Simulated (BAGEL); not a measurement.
# singlet [C3H8Ge]2+, step by step

Wanted: the energy (singlet [C3H8Ge]2+, HF/ANO-RCC-VDZP), then the energy (doublet C3H8Ge+, CASSCF(3,2)/ANO-RCC-VDZP) of C3H8Ge. 

The results are computed with BAGEL 1.2.2.

**1. The system as given**

The species is [C3H8Ge]2+ (12 atoms), meant as a singlet with charge +2. As SMILES of the parent species, `C=C[CH2][GeH3]`. The shape is that of a PBE0-D4/def2-TZVP optimisation. This is one conformer, not always the lowest. That shape belongs to the parent species and isn't relaxed for this state.

Bond lengths: C1–C2 1.328 Å, C2–C3 1.485 Å, C3–Ge4 1.972 Å, C1–H5 1.086 Å, C1–H6 1.083 Å, C2–H7 1.089 Å, C3–H8 1.092 Å, C3–H9 1.094 Å, Ge4–H10 1.539 Å, Ge4–H11 1.537 Å, Ge4–H12 1.540 Å. Some angles: C1–C2–C3 125.4°, C2–C3–Ge4 111.2°, C1–C2–H7 118.6°, C3–C2–H7 115.9°, C2–C1–H5 121.5°, C2–C1–H6 121.4°, C2–C3–H8 111.4°, C2–C3–H9 111.3°, Ge4–C3–H8 107.8°, Ge4–C3–H9 106.9°.

**2. The energy at HF/ANO-RCC-VDZP (DKH2, density fitting with svp-jkfit) (run 1)**

hf.json

```json
{ "bagel" : [

{
  "title" : "molecule",
  "basis" : "ano-rcc-vdzp.json",
  "df_basis" : "svp-jkfit",
  "angstrom" : false,
  "dkh" : true,
  "geometry" : [
    { "atom" : "C", "xyz" : [    -2.28486786,     3.15300804,     0.04610932 ] },
    { "atom" : "C", "xyz" : [    -0.23149145,     1.93734722,     0.82070806 ] },
    { "atom" : "C", "xyz" : [    -0.08144720,    -0.80880278,     1.37723240 ] },
    { "atom" : "Ge", "xyz" : [     1.77501975,    -2.62312883,    -1.29635212 ] },
    { "atom" : "H", "xyz" : [    -4.07802898,     2.18433443,    -0.19218515 ] },
    { "atom" : "H", "xyz" : [    -2.24537258,     5.15611773,    -0.37359885 ] },
    { "atom" : "H", "xyz" : [     1.52217439,     2.99408207,     1.02517642 ] },
    { "atom" : "H", "xyz" : [    -1.96040188,    -1.65124269,     1.52500898 ] },
    { "atom" : "H", "xyz" : [     0.91972970,    -1.16161465,     3.15055139 ] },
    { "atom" : "H", "xyz" : [     4.38303077,    -1.39461788,    -1.68204522 ] },
    { "atom" : "H", "xyz" : [     0.28043536,    -2.47667506,    -3.78342067 ] },
    { "atom" : "H", "xyz" : [     2.14653990,    -5.41274254,    -0.55312284 ] }
  ]
},

{
  "title" : "hf",
  "charge" : 2
},

{
  "title" : "print",
  "file" : "orbitals.molden",
  "orbitals" : true
}

]}
```

The basis set ANO-RCC-VDZP is read from a file made from the Basis Set Exchange's data (not shown).

Command:

```
BAGEL_NUM_THREADS=1 BAGEL hf.json > hf.out
```

The program printed:

```text
* using 1 threads per process

  ===============================================================
  ===============================================================

  *** Geometry ***

  { "atom" : "C", "xyz" : [     -2.284868,      3.153008,      0.046109 ] },
  { "atom" : "C", "xyz" : [     -0.231491,      1.937347,      0.820708 ] },
  { "atom" : "C", "xyz" : [     -0.081447,     -0.808803,      1.377232 ] },
  { "atom" : "Ge", "xyz" : [      1.775020,     -2.623129,     -1.296352 ] },
  { "atom" : "H", "xyz" : [     -4.078029,      2.184334,     -0.192185 ] },
  { "atom" : "H", "xyz" : [     -2.245373,      5.156118,     -0.373599 ] },
  { "atom" : "H", "xyz" : [      1.522174,      2.994082,      1.025176 ] },
  { "atom" : "H", "xyz" : [     -1.960402,     -1.651243,      1.525009 ] },
  { "atom" : "H", "xyz" : [      0.919730,     -1.161615,      3.150551 ] },
  { "atom" : "H", "xyz" : [      4.383031,     -1.394618,     -1.682045 ] },
  { "atom" : "H", "xyz" : [      0.280435,     -2.476675,     -3.783421 ] },
  { "atom" : "H", "xyz" : [      2.146540,     -5.412743,     -0.553123 ] },

  Number of auxiliary basis functions:      635

  Since a DF basis is specified, we compute 2- and 3-index integrals:
    o Being stored without compression. Storage requirement is 0.060 GB

  Number of basis functions:      109
  Number of electrons      :       58

    * METHOD: MOLECULE                             1.03

  *** RHF ***

  === Nuclear Repulsion ===
   248.5603314977

      * DIIS with orbital gradients will be used.

  === RHF iteration (ano-rcc-vdzp.json) ===
      0      -2214.32539247          0.01202364           0.15
      1      -2214.43525701          0.00275622           0.14
      2      -2214.44310964          0.00114822           0.14
      3      -2214.44417858          0.00043796           0.14
      4      -2214.44451003          0.00021852           0.14
      5      -2214.44466442          0.00008536           0.14
      6      -2214.44470522          0.00004038           0.14
      7      -2214.44471255          0.00002299           0.14
      8      -2214.44471453          0.00001277           0.14
      9      -2214.44471531          0.00000558           0.14
     10      -2214.44471546          0.00000267           0.14
     11      -2214.44471549          0.00000128           0.14
     12      -2214.44471549          0.00000076           0.14
     13      -2214.44471549          0.00000033           0.14
     14      -2214.44471549          0.00000021           0.14
     15      -2214.44471549          0.00000010           0.14
     16      -2214.44471549          0.00000005           0.16
     17      -2214.44471549          0.00000002           0.14
     18      -2214.44471549          0.00000002           0.14
     19      -2214.44471549          0.00000001           0.14
    * SCF iteration converged.

    * Permanent dipole moment:
           (    2.407741,    -3.488089,    -1.320393) a.u.

    * METHOD: HF                                   4.35

    * METHOD: PRINT                                0.02

  ===============================================================
```

It took 5.7 s on 1 thread of Arm Neoverse V2, shared host; peak memory 0.21 GiB.

**3. Doublet C3H8Ge+: a single-point energy at CASSCF(3,2)/ANO-RCC-VDZP (DKH2, density fitting with svp-jkfit, micro iterations 50, 2 states averaged) (run 2)**

casscf.json

```json
{ "bagel": [

{
  "title": "molecule",
  "basis": "ano-rcc-vdzp.json",
  "df_basis": "svp-jkfit",
  "dkh": true,
  "geometry": [
    { "atom": "C", "xyz": [    -2.28486786,     3.15300804,     0.04610932 ] },
    { "atom": "C", "xyz": [    -0.23149145,     1.93734722,     0.82070806 ] },
    { "atom": "C", "xyz": [    -0.08144720,    -0.80880278,     1.37723240 ] },
    { "atom": "Ge", "xyz": [     1.77501975,    -2.62312883,    -1.29635212 ] },
    { "atom": "H", "xyz": [    -4.07802898,     2.18433443,    -0.19218515 ] },
    { "atom": "H", "xyz": [    -2.24537258,     5.15611773,    -0.37359885 ] },
    { "atom": "H", "xyz": [     1.52217439,     2.99408207,     1.02517642 ] },
    { "atom": "H", "xyz": [    -1.96040188,    -1.65124269,     1.52500898 ] },
    { "atom": "H", "xyz": [     0.91972970,    -1.16161465,     3.15055139 ] },
    { "atom": "H", "xyz": [     4.38303077,    -1.39461788,    -1.68204522 ] },
    { "atom": "H", "xyz": [     0.28043536,    -2.47667506,    -3.78342067 ] },
    { "atom": "H", "xyz": [     2.14653990,    -5.41274254,    -0.55312284 ] }
  ]
},

{
  "title": "hf",
  "charge": 2
},

{
  "title": "casscf",
  "nstate": 2,
  "nact": 2,
  "nclosed": 27,
  "charge": 1,
  "nspin": 1,
  "active": [26, 29],
  "thresh": 1.0e-6,
  "maxiter": 200,
  "natocc": true,
  "maxiter_micro": 50
},

{
  "title": "print",
  "file": "orbitals.molden",
  "orbitals": true
}

]}
```

The basis set ANO-RCC-VDZP is read from a file made from the Basis Set Exchange's data (not shown).

Command:

```
BAGEL_NUM_THREADS=1 BAGEL casscf.json > casscf.out
```

The program printed:

```text
* using 1 threads per process

  ===============================================================
  ===============================================================

  *** Geometry ***

  { "atom" : "C", "xyz" : [     -2.284868,      3.153008,      0.046109 ] },
  { "atom" : "C", "xyz" : [     -0.231491,      1.937347,      0.820708 ] },
  { "atom" : "C", "xyz" : [     -0.081447,     -0.808803,      1.377232 ] },
[... 8 lines of this table left out ...]
  { "atom" : "H", "xyz" : [      2.146540,     -5.412743,     -0.553123 ] },

  Number of auxiliary basis functions:      635

  Since a DF basis is specified, we compute 2- and 3-index integrals:
    o Being stored without compression. Storage requirement is 0.060 GB

  Number of basis functions:      109
  Number of electrons      :       58

    * METHOD: MOLECULE                             1.03

  *** RHF ***

  === Nuclear Repulsion ===
   248.5603314977

      * DIIS with orbital gradients will be used.

  === RHF iteration (ano-rcc-vdzp.json) ===
      0      -2214.32539247          0.01202364           0.14
      1      -2214.43525701          0.00275622           0.14
      2      -2214.44310964          0.00114822           0.14
[... 16 lines of this table left out ...]
     19      -2214.44471549          0.00000001           0.14
    * SCF iteration converged.

    * Permanent dipole moment:
           (    2.407741,    -3.488089,    -1.320393) a.u.

    * METHOD: HF                                   4.33

  ---------------------------
      CASSCF calculation
  ---------------------------

    ==== Active orbitals : =====
         Orbital 26
         Orbital 29
    ============================

    * nstate   :      2
    * nclosed  :     27
    * nact     :      2
    * nvirt    :     80
  === CASSCF iteration (ano-rcc-vdzp.json) ===

    * Using the second-order algorithm

      0  0     -2215.00024976     1.36e-02      0.04
      0  1     -2214.82548619     0.00e+00      0.04

[... 7 lines of this table left out ...]
      3  1     -2214.90643869     0.00e+00      0.78

    * Second-order optimization converged. *

     guess   0:   closed 1.                   open .1
     guess   1:   closed .1                   open 1.

  === FCI iteration ===

      0  0 *   -2215.02411377     3.93e-17      0.00
      0  1 *   -2214.90643869     3.16e-16      0.00

     * ci vector, state   0, <S^2> = 0.7500
       2a    -0.9856062593
       a2     0.1690570960

     * ci vector, state   1, <S^2> = 0.7500
       a2    -0.9856062593
       2a    -0.1690570960

    * METHOD: CASSCF                               4.43

    * METHOD: PRINT                                0.02

  ===============================================================
```

It took 10 s on 1 thread of Arm Neoverse V2, shared host; peak memory 0.21 GiB.

**4. What came out**

| quantity | value |
| --- | --- |
| run 1, HF/ANO-RCC-VDZP: total energy | -2214.44472 Eh |
| run 1, HF/ANO-RCC-VDZP: HOMO energy | -21.95 eV |
| run 1, HF/ANO-RCC-VDZP: LUMO energy | -14.83 eV |
| run 1, HF/ANO-RCC-VDZP: HOMO–LUMO gap | 7.13 eV |
| doublet C3H8Ge+: energy of the lowest of 2 roots | -2215.02411 Eh |
| doublet C3H8Ge+: lowest excitation energy within this active space | 3.20 eV |
